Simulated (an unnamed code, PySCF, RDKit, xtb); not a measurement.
# C4H9FOSi2: which of the isomers drawn lies lowest?

Which of a sample of isomers of C4H9FOSi2 is the most stable in the gas at 298.15 K, and what are its properties? The sample is small against all isomers, and the most stable one of this formula need not be in it.

The funnel: GFN2-xTB relaxations, single points with a density functional, relaxations at B3LYP/def2-SVP, harmonic vibrations (at GFN2-xTB), and a last energy at a higher level. All values are calculated.

### 1 Candidates

Isomers were taken from a list of plausible structures; this is a sample, not all of them. That gives 14 candidates.

```tsv
label	SMILES	spin
c305	C=CC[Si@H](F)[SiH2]C=O	singlet
c373	C=C(F)[Si@H]1C[Si@H](O)C1	singlet
c514	O=C1[SiH2]C[Si@@H]1CCF	singlet
c544	CC(C(=O)F)=C([SiH3])[SiH3]	singlet
c593	O[Si@@H]1C=C(F)CC[SiH2]1	singlet
c641	C=C1[C@@H](F)C[SiH2][Si@H]1O	singlet
c647	C[SiH2]/C(=C/F)[SiH2]C=O	singlet
c696	F/C=C/[Si@@H]1CC[SiH2]O1	singlet
c788	O=C[SiH2]C/C([SiH3])=C\F	singlet
c877	C[Si@@H]1CC(F)=C1O[SiH3]	singlet
c911	CC#C[Si@H](F)[SiH2]OC	singlet
c917	CCO[Si@H](F)C#C[SiH3]	singlet
c937	C=C[C@@]1(F)C[SiH2]O[SiH2]1	singlet
c948	O=C[SiH2]C/C=C(/F)[SiH3]	singlet
```

Candidates are built by distance geometry, with a force field where one applies, in up to four conformers (letters a to d).

### 2 Search with GFN2-xTB

All 43 starts are relaxed the same way. One of them, c788b (taken from a list of plausible isomers, embedded by distance geometry and MMFF94), in full:

start.xyz

```xyz
17
c788b
C     -0.235010     1.884566     1.117132
C      0.428054     0.343142    -1.478471
C      0.329551    -1.115145    -1.088552
C     -0.421793    -1.998314    -1.713011
F     -1.201761    -1.644711    -2.764600
O      1.006610     1.931824     1.368245
Si    -0.749407     1.554289    -0.625107
Si     1.424308    -1.622124     0.344979
H     -0.984787     2.129346     1.862452
H     -2.123118     0.997038    -0.602139
H     -0.864941     2.817097    -1.438067
H      0.176720     0.402598    -2.553382
H      1.394628     0.784458    -1.444734
H      1.580595    -3.115771     0.294075
H      2.737653    -0.991169     0.221036
H      0.773063    -1.296247     1.610148
H     -0.508871    -3.068062    -1.548389
```

Started as:

```
$ xtb start.xyz --gfn 2 --opt
```

Output, cut to the lines that bear on the results:

```text
* xtb version 6.7.1
[...]
          :  # basis functions                  53          :
[...]
          :  # electrons                        46          :
[...]
          :  Hamiltonian                  GFN2-xTB          :
[...]
          :  net charge                          0          :
          :  unpaired electrons                  0          :
[...]
   *** convergence criteria satisfied after 13 iterations ***
[...]
   *** GEOMETRY OPTIMIZATION CONVERGED AFTER 47 ITERATIONS ***
[...]
   *** convergence criteria satisfied after 3 iterations ***
[...]
         ::                     SUMMARY                     ::
         :::::::::::::::::::::::::::::::::::::::::::::::::::::
         :: total energy             -25.337247387403 Eh    ::
         :: gradient norm              0.000559624409 Eh/a0 ::
         :: HOMO-LUMO gap              2.299565492653 eV    ::
         ::.................................................::
         :: SCC energy               -25.598527075336 Eh    ::
         :: -> isotropic ES            0.052326706209 Eh    ::
         :: -> anisotropic ES          0.005487446532 Eh    ::
         :: -> anisotropic XC          0.003080786973 Eh    ::
         :: -> dispersion             -0.014714068313 Eh    ::
         :: repulsion energy           0.261279687933 Eh    ::
         :: add. restraining           0.000000000000 Eh    ::
         :: total charge              -0.000000000000 e     ::
         :::::::::::::::::::::::::::::::::::::::::::::::::::::
[...]
        23        2.0000           -0.3800050             -10.3405 (HOMO)
        24                         -0.2954975              -8.0409 (LUMO)
[...]
          | TOTAL ENERGY              -25.337247387403 Eh   |
          | GRADIENT NORM               0.000559624409 Eh/α |
          | HOMO-LUMO GAP               2.299565492653 eV   |
           -------------------------------------------------
[...]
```

### 3 The minima found

43 of the 43 relaxations converged; 1 ended on a minimum already found. 42 distinct structures remain, the lowest 22 here:

```tsv
label	start	SMILES after	spin	energy (kcal/mol)
c937d	drawn	C=C[C@@]1(F)C[SiH2]O[SiH2]1	singlet	0.0
c937c	drawn	C=C[C@@]1(F)C[SiH2]O[SiH2]1	singlet	0.3
c937a	drawn	C=C[C@@]1(F)C[SiH2]O[SiH2]1	singlet	0.5
c937b	drawn	C=C[C@@]1(F)C[SiH2]O[SiH2]1	singlet	0.5
c696a	drawn	F/C=C/[Si@@H]1CC[SiH2]O1	singlet	6.7
c696b	drawn	F/C=C/[Si@@H]1CC[SiH2]O1	singlet	7.0
c696c	drawn	F/C=C/[Si@@H]1CC[SiH2]O1	singlet	7.6
c917c	drawn	CCO[Si@H](F)C#C[SiH3]	singlet	12.6
c917a	drawn	CCO[Si@H](F)C#C[SiH3]	singlet	13.1
c917b	drawn	CCO[Si@H](F)C#C[SiH3]	singlet	13.3
c911a	drawn	CC#C[Si@H](F)[SiH2]OC	singlet	14.5
c911b	drawn	CC#C[Si@H](F)[SiH2]OC	singlet	17.2
c911d	drawn	CC#C[Si@H](F)[SiH2]OC	singlet	17.3
c911c	drawn	CC#C[Si@H](F)[SiH2]OC	singlet	17.6
c593b	drawn	O[Si@@H]1C=C(F)CC[SiH2]1	singlet	34.4
c593a	drawn	O[Si@@H]1C=C(F)CC[SiH2]1	singlet	34.9
c877a	drawn	C[Si@@H]1CC(F)=C1O[SiH3]	singlet	39.9
c877b	drawn	C[Si@@H]1CC(F)=C1O[SiH3]	singlet	40.1
c641a	drawn	C=C1[C@@H](F)C[SiH2][Si@H]1O	singlet	40.2
c641b	drawn	C=C1[C@@H](F)C[SiH2][Si@H]1O	singlet	41.4
c544b	drawn	CC(C(=O)F)=C([SiH3])[SiH3]	singlet	56.1
c305a	drawn	C=CC[Si@H](F)[SiH2]C=O	singlet	57.3
```

### 4 Screening with a density functional

A choice of the minima (the low ones first, few conformers of a pattern, up to a cap) and the lowest that fell apart get a single point at r2SCAN-D4/def2-SVP on the tight-binding geometry, and one at HF/STO-3G for comparison. The lowest singlets are also tried as triplets at the same geometry (label ending in t). Within 30 kcal/mol but not screened, among others: c937a, c937b, c696c, c917b, c911d, c911c. The first, c937d:

input.yaml

```yaml
crystal:
  periodic: [false, false, false]
  atoms:
    - {symbol: C, position_ang: [-0.297979, 1.292836, 0.891391]}
    - {symbol: C, position_ang: [0.714968, 0.454461, 0.752539]}
    - {symbol: C, position_ang: [0.794306, -0.658139, -0.233336]}
    - {symbol: C, position_ang: [-0.543393, -1.361779, -0.498359]}
    - {symbol: F, position_ang: [1.700116, -1.606509, 0.282669]}
    - {symbol: O, position_ang: [0.045252, 0.036915, -2.731528]}
    - {symbol: Si, position_ang: [-1.306241, -0.654568, -2.094566]}
    - {symbol: Si, position_ang: [1.466643, 0.007131, -1.934837]}
    - {symbol: H, position_ang: [-1.195215, 1.210756, 0.301473]}
    - {symbol: H, position_ang: [-0.265134, 2.098298, 1.604303]}
    - {symbol: H, position_ang: [1.606423, 0.561254, 1.357395]}
    - {symbol: H, position_ang: [-1.184871, -1.300404, 0.381235]}
    - {symbol: H, position_ang: [-0.321678, -2.420847, -0.647291]}
    - {symbol: H, position_ang: [-2.270248, 0.423404, -1.903378]}
    - {symbol: H, position_ang: [-1.727979, -1.672869, -3.048985]}
    - {symbol: H, position_ang: [2.349241, -0.969018, -2.556592]}
    - {symbol: H, position_ang: [1.939913, 1.379648, -1.856454]}
basis:
  gaussian: {orbitals: def2-SVP}
hamiltonian: {xc: {name: r2SCAN}, dispersion: d4}
scf: {lower_state_search: off}
```

Started as:

```
$ dft run input.yaml --threads 2 --pin off --max-ram 5220MiB --events-out events.jsonl --progress --plain --runs-dir runs
```

Output, cut to the lines that bear on the results:

```text
Warning: RAYON_NUM_THREADS=2 ignored (pool sized by the plan → 2); use --threads N
Functional definition: r2SCAN
  name "r2SCAN"
[...]
1837 factors; their error is unknown
[...]
mean field -24796.88724647 eV, -911.2687983741 hartree, gradient 8.5e-6 eV, S^2 0.000000; 0 other end points of the search recorded, 0 dependent functions left out
reference -24796.88725869 eV, -911.2687988230 hartree; 39, 39 occupied and 126, 126 virtual orbitals, 1837 factors
Total energy: -24797.02499939 eV, -911.2738607002 hartree
Checks for a lower state left out: stability, starts, cluster_reference, orbital_swaps, neighbouring_geometries, increment
```

Wall time 4.8 s (2 threads of Intel Xeon at 2.70GHz, shared host).

Relative energies in kcal/mol, each column from its lowest structure that stays in one piece:

```tsv
label	SMILES	spin	GFN2-xTB	HF/STO-3G	r2SCAN-D4/def2-SVP
c696a	F/C=C/[Si@@H]1CC[SiH2]O1	singlet	6.7	0.0	0.0
c696b	F/C=C/[Si@@H]1CC[SiH2]O1	singlet	7.0	0.2	0.0
c937c	C=C[C@@]1(F)C[SiH2]O[SiH2]1	singlet	0.3	20.2	14.0
c917a	CCO[Si@H](F)C#C[SiH3]	singlet	13.1	34.5	14.7
c937d	C=C[C@@]1(F)C[SiH2]O[SiH2]1	singlet	0.0	22.1	15.5
c917c	CCO[Si@H](F)C#C[SiH3]	singlet	12.6	34.6	16.4
c911b	CC#C[Si@H](F)[SiH2]OC	singlet	17.2	47.8	30.7
c911a	CC#C[Si@H](F)[SiH2]OC	singlet	14.5	49.1	31.7
c696at	F/C=C/[Si@@H]1CC[SiH2]O1	triplet	–	–	98.1
c937ct	C=C[C@@]1(F)C[SiH2]O[SiH2]1	triplet	–	–	109.0
```

Measured from c696a, GFN2-xTB misplaces c911a by 24 kcal/mol against r2SCAN-D4/def2-SVP, so minima dropped on its energies alone could hide the lowest isomer.

### 5 Refinement at B3LYP/def2-SVP

3 candidates are relaxed at B3LYP/def2-SVP (chosen among the lowest in one piece, one conformer a pattern). The first, c696a:

input.yaml

```yaml
basis:
  gaussian:
    orbitals: def2-SVP
crystal:
  periodic: [false, false, false]
  atoms:
    - symbol: C
      position_ang: [-2.327641, -1.155511, 0.605631]
    - symbol: C
      position_ang: [-1.663088, -0.025038, 0.734499]
    - symbol: C
      position_ang: [0.482813, 1.208598, -1.268948]
    - symbol: C
      position_ang: [1.605724, 0.516095, -2.058399]
    - symbol: F
      position_ang: [-3.621554, -1.281986, 0.955981]
    - symbol: O
      position_ang: [0.663621, -1.304331, -0.308828]
    - symbol: Si
      position_ang: [0.143682, 0.136276, 0.275068]
    - symbol: Si
      position_ang: [1.461920, -1.361375, -1.742939]
    - symbol: H
      position_ang: [-1.925250, -2.079323, 0.218871]
    - symbol: H
      position_ang: [-2.177705, 0.830899, 1.143990]
    - symbol: H
      position_ang: [0.978079, 0.460174, 1.432716]
    - symbol: H
      position_ang: [0.748688, 2.241248, -1.045828]
    - symbol: H
      position_ang: [-0.417442, 1.246583, -1.886547]
    - symbol: H
      position_ang: [2.569272, 0.862614, -1.679228]
    - symbol: H
      position_ang: [1.570646, 0.798241, -3.110363]
    - symbol: H
      position_ang: [2.731692, -2.024852, -1.479917]
    - symbol: H
      position_ang: [0.595655, -2.063130, -2.685439]
magnetization:
  spin_polarized: false
hamiltonian:
  xc: {name: B3LYP}
scf:
  lower_state_search: "off"
relax:
  f_tol: 0.006
```

Started as:

```
$ dft run input.yaml --threads 2 --pin off --max-ram 5220MiB --events-out events.jsonl --progress --plain --runs-dir runs
```

Output, cut to the lines that bear on the results:

```text
Warning: RAYON_NUM_THREADS=2 ignored (pool sized by the plan → 2); use --threads N
[...]
Functional definition: B3LYP
  name "B3LYP"
[...]
1772 factors; integrals over basis functions are off by at most 4.1e-4 eV
[...]
mean field -24804.81115069 eV, -911.5599964828 hartree, gradient 7.1e-6 eV, S^2 0.000000; 0 other end points of the search recorded, 0 dependent functions left out
[...]
Atom 13 at     2.606624     0.834192    -1.612929 Å, force    -0.000093     0.000026    -0.000062 eV/Å
Atom 14 at     1.661576     0.800333    -3.104869 Å, force     0.000131    -0.000046    -0.000014 eV/Å
Atom 15 at     2.785034    -2.065623    -1.624004 Å, force    -0.000049     0.000012     0.000074 eV/Å
Atom 16 at     0.669271    -2.055051    -2.807073 Å, force     0.000035     0.000021     0.000126 eV/Å
Dipole moment:     0.190475     0.282733    -0.247050 e Å
Checks for a lower state left out: stability, starts, cluster_reference, orbital_swaps, neighbouring_geometries, increment
```

Wall time 1.8 min (2 threads of Intel Xeon at 2.70GHz, shared host).

Energy change by step (eV): 0.0000, -0.1744, -0.1994, -0.1961, -0.2045, -0.2066, -0.2063, -0.2072, -0.2073, -0.2073, -0.2074, -0.2074, -0.2074, -0.2074.

After the run. Some bond lengths: C1–C2 1.334 Å, C3–C4 1.558 Å, C1–F5 1.337 Å, C2–Si7 1.860 Å, C3–Si7 1.907 Å, O6–Si7 1.689 Å, C4–Si8 1.906 Å, O6–Si8 1.688 Å, C1–H9 1.095 Å, C2–H10 1.097 Å, Si7–H11 1.493 Å, C3–H12 1.103 Å, C3–H13 1.104 Å, C4–H14 1.105 Å, C4–H15 1.103 Å, Si8–H16 1.490 Å. Some angles: C1–C2–Si7 121.7°, C2–C1–F5 123.0°, C3–C4–Si8 107.1°, C4–C3–Si7 107.1°, C2–Si7–C3 115.6°, C2–Si7–O6 109.1°, C3–Si7–O6 99.7°, Si7–O6–Si8 116.2°, C4–Si8–O6 100.0°, C1–C2–H10 117.2°.

### 6 Ranking at B3LYP/def2-SVP

```tsv
label	spin	r2SCAN-D4/def2-SVP (kcal/mol)	B3LYP/def2-SVP, relaxed (kcal/mol)	time
c696a	singlet	0.0	0.0	1.8 min
c917a	singlet	14.7	8.8	2.4 min
c937c	singlet	14.0	13.3	86 s
```

c696a: Some bond lengths: C1–C2 1.334 Å, C3–C4 1.558 Å, C1–F5 1.337 Å, C2–Si7 1.860 Å, C3–Si7 1.907 Å, O6–Si7 1.689 Å, C4–Si8 1.906 Å, O6–Si8 1.688 Å, C1–H9 1.095 Å, C2–H10 1.097 Å, Si7–H11 1.493 Å, C3–H12 1.103 Å, C3–H13 1.104 Å, C4–H14 1.105 Å, C4–H15 1.103 Å, Si8–H16 1.490 Å. Some angles: C1–C2–Si7 121.7°, C2–C1–F5 123.0°, C3–C4–Si8 107.1°, C4–C3–Si7 107.1°, C2–Si7–C3 115.6°, C2–Si7–O6 109.1°, C3–Si7–O6 99.7°, Si7–O6–Si8 116.2°, C4–Si8–O6 100.0°, C1–C2–H10 117.2°.

c917a: Bond lengths: C1–C2 1.517 Å, C3–C4 1.225 Å, C2–O6 1.425 Å, C3–Si7 1.835 Å, F5–Si7 1.625 Å, O6–Si7 1.642 Å, C4–Si8 1.843 Å, C1–H9 1.101 Å, C1–H10 1.101 Å, C1–H11 1.102 Å, C2–H12 1.106 Å, C2–H13 1.105 Å, Si7–H14 1.473 Å, Si8–H15 1.489 Å, Si8–H16 1.489 Å, Si8–H17 1.489 Å. Some angles: C1–C2–O6 109.4°, C3–C4–Si8 179.6°, C4–C3–Si7 178.5°, C2–O6–Si7 128.4°, C3–Si7–F5 106.6°, C3–Si7–O6 111.1°, F5–Si7–O6 110.4°, C1–C2–H12 110.5°, C1–C2–H13 110.4°, O6–C2–H12 109.9°.

c937c: Some bond lengths: C1–C2 1.336 Å, C2–C3 1.501 Å, C3–C4 1.548 Å, C3–F5 1.404 Å, C4–Si7 1.907 Å, O6–Si7 1.686 Å, C3–Si8 1.950 Å, O6–Si8 1.683 Å, C1–H9 1.093 Å, C1–H10 1.092 Å, C2–H11 1.098 Å, C4–H12 1.104 Å, C4–H13 1.102 Å, Si7–H14 1.488 Å, Si7–H15 1.490 Å, Si8–H16 1.489 Å. Some angles: C1–C2–C3 124.9°, C2–C3–C4 112.0°, C2–C3–F5 109.3°, C2–C3–Si8 111.3°, C4–C3–F5 109.8°, C4–C3–Si8 105.2°, F5–C3–Si8 109.1°, C3–C4–Si7 108.4°, C4–Si7–O6 99.6°, Si7–O6–Si8 116.5°.

### 7 Are they minima? Harmonic frequencies

The lowest few in one piece go on as finalists. In this search the thermal terms come from GFN2-xTB at its own nearest minimum. The first, c696a:

start.xyz

```xyz
17
c696a
C     -2.352713    -1.139898     0.644677
C     -1.673079     0.001853     0.766691
C      0.465386     1.193880    -1.274628
C      1.639690     0.514095    -2.040186
F     -3.637377    -1.264927     0.994719
O      0.643644    -1.370275    -0.292969
Si     0.114883     0.131846     0.269697
Si     1.477897    -1.364028    -1.759824
H     -1.940802    -2.078256     0.258136
H     -2.209282     0.862849     1.185287
H      0.934493     0.565631     1.439665
H      0.680845     2.250754    -1.045218
H     -0.446978     1.187807    -1.896853
H      2.606624     0.834192    -1.612929
H      1.661576     0.800333    -3.104869
H      2.785034    -2.065623    -1.624004
H      0.669271    -2.055051    -2.807073
```

Started as:

```
$ xtb start.xyz --gfn 2 --ohess tight
```

Output, cut to the lines that bear on the results:

```text
[...]
         ::                     SUMMARY                     ::
         :::::::::::::::::::::::::::::::::::::::::::::::::::::
         :: total energy             -25.466835765781 Eh    ::
         :: gradient norm              0.000105257351 Eh/a0 ::
         :: HOMO-LUMO gap              4.130596977837 eV    ::
         ::.................................................::
         :: SCC energy               -25.735352213593 Eh    ::
         :: -> isotropic ES            0.066732639749 Eh    ::
         :: -> anisotropic ES          0.002943715788 Eh    ::
         :: -> anisotropic XC         -0.000229104323 Eh    ::
         :: -> dispersion             -0.013360052504 Eh    ::
         :: repulsion energy           0.268516447812 Eh    ::
         :: add. restraining           0.000000000000 Eh    ::
         :: total charge              -0.000000000000 e     ::
         :::::::::::::::::::::::::::::::::::::::::::::::::::::
[...]
          | TOTAL ENERGY              -25.466835765782 Eh   |
          | TOTAL ENTHALPY            -25.337126739851 Eh   |
          | TOTAL FREE ENERGY         -25.384220477721 Eh   |
          | GRADIENT NORM               0.000105240992 Eh/α |
[...]
```

### 8 Thermal terms of the finalists

As xtb prints them, at 298.15 K, with its own treatment of low modes:

```tsv
label	SMILES	spin	lowest mode (cm⁻¹)	zero-point (kcal/mol)	G − E (kcal/mol)
c696a	F/C=C/[Si@@H]1CC[SiH2]O1	singlet	44	74.4	51.8
c917a	CCO[Si@H](F)C#C[SiH3]	singlet	8	71.4	46.3
c937c	C=C[C@@]1(F)C[SiH2]O[SiH2]1	singlet	73	72.6	50.8
```

### 9 Energies at the top level

Each finalist gets a single point at CCSD(T)/def2-SVP + MP2/def2-TZVPP - MP2/def2-SVP.

c696a, CCSD(T)/def2-SVP:

input.yaml

```yaml
basis:
  gaussian:
    orbitals: def2-SVP
crystal:
  periodic: [false, false, false]
  atoms:
    - symbol: C
      position_ang: [-2.352713, -1.139898, 0.644677]
    - symbol: C
      position_ang: [-1.673079, 0.001853, 0.766691]
    - symbol: C
      position_ang: [0.465386, 1.193880, -1.274628]
    - symbol: C
      position_ang: [1.639690, 0.514095, -2.040186]
    - symbol: F
      position_ang: [-3.637377, -1.264927, 0.994719]
    - symbol: O
      position_ang: [0.643644, -1.370275, -0.292969]
    - symbol: Si
      position_ang: [0.114883, 0.131846, 0.269697]
    - symbol: Si
      position_ang: [1.477897, -1.364028, -1.759824]
    - symbol: H
      position_ang: [-1.940802, -2.078256, 0.258136]
    - symbol: H
      position_ang: [-2.209282, 0.862849, 1.185287]
    - symbol: H
      position_ang: [0.934493, 0.565631, 1.439665]
    - symbol: H
      position_ang: [0.680845, 2.250754, -1.045218]
    - symbol: H
      position_ang: [-0.446978, 1.187807, -1.896853]
    - symbol: H
      position_ang: [2.606624, 0.834192, -1.612929]
    - symbol: H
      position_ang: [1.661576, 0.800333, -3.104869]
    - symbol: H
      position_ang: [2.785034, -2.065623, -1.624004]
    - symbol: H
      position_ang: [0.669271, -2.055051, -2.807073]
correlation:
  method: ccsd_t
  frozen_orbitals: {F: 1, Si: 5, H: 0, C: 1, O: 1}
```

Started as:

```
$ dft run input.yaml --threads 2 --pin off --max-ram 5220MiB --events-out events.jsonl --progress --plain --runs-dir runs
```

Output, cut to the lines that bear on the results:

```text
Warning: RAYON_NUM_THREADS=2 ignored (pool sized by the plan → 2); use --threads N
Functional definition: HF
  name "HF"
[...]
1639 factors; integrals over basis functions are off by at most 1.2e-3 eV
[...]
mean field -24721.99395617 eV, -908.5165207199 hartree, gradient 4.2e-6 eV, S^2 0.000000; 0 other end points of the search recorded, 0 dependent functions left out
16 core orbitals not correlated: weight in the atoms' cores, before any rotation towards them, 1.000 or more for the frozen orbitals, at most 0.000 for the correlated occupied ones
reference -24721.99395617 eV, -908.5165207199 hartree; 23, 23 occupied and 126, 126 virtual orbitals, 1639 factors
second order -29.73517338 eV of doubles, -0.00000000 eV of singles
cycle   1  -30.71379445 eV  change   -9.8e-1 eV  update   1.3e-1
[...]
cycle   9  -31.71792551 eV  change   -9.4e-6 eV  update   2.0e-5
perturbative correction -0.95692369 eV, -0.0351662969 hartree
Total energy: -24754.66880537 eV, -909.7172992801 hartree
```

It took 1.7 min on 2 threads of Intel Xeon at 2.70GHz, shared host; peak memory 1.8 GiB.

### 10 c696a at MP2/def2-TZVPP

input.yaml, as its differences from that of step 9:

```diff
@@ -2,3 +2,3 @@
   gaussian:
-    orbitals: def2-SVP
+    orbitals: def2-TZVPP
 crystal:
@@ -41,3 +41,3 @@
 correlation:
-  method: ccsd_t
+  method: mp2
   frozen_orbitals: {F: 1, Si: 5, H: 0, C: 1, O: 1}
```

Started as:

```
$ dft run input.yaml --threads 2 --pin off --max-ram 5220MiB --events-out events.jsonl --progress --plain --runs-dir runs
```

Output, cut to the lines that bear on the results:

```text
Warning: RAYON_NUM_THREADS=2 ignored (pool sized by the plan → 2); use --threads N
Functional definition: HF
  name "HF"
[...]
2348 factors; integrals over basis functions are off by at most 1.0e-3 eV
[...]
mean field -24738.51777310 eV, -909.1237597918 hartree, gradient 1.6e-6 eV, S^2 0.000000; 0 other end points of the search recorded, 0 dependent functions left out
16 core orbitals not correlated: weight in the atoms' cores, before any rotation towards them, 1.000 or more for the frozen orbitals, at most 0.000 for the correlated occupied ones
reference -24738.51777310 eV, -909.1237597918 hartree; 23, 23 occupied and 357, 357 virtual orbitals, 2348 factors
second order -37.45216027 eV of doubles, -0.00000000 eV of singles
Total energy: -24775.96993337 eV, -910.5001012957 hartree
```

Wall time 30 s (2 threads of Intel Xeon at 2.70GHz, shared host); peak memory 1.7 GiB.

(Continued in part 2 of 2.)
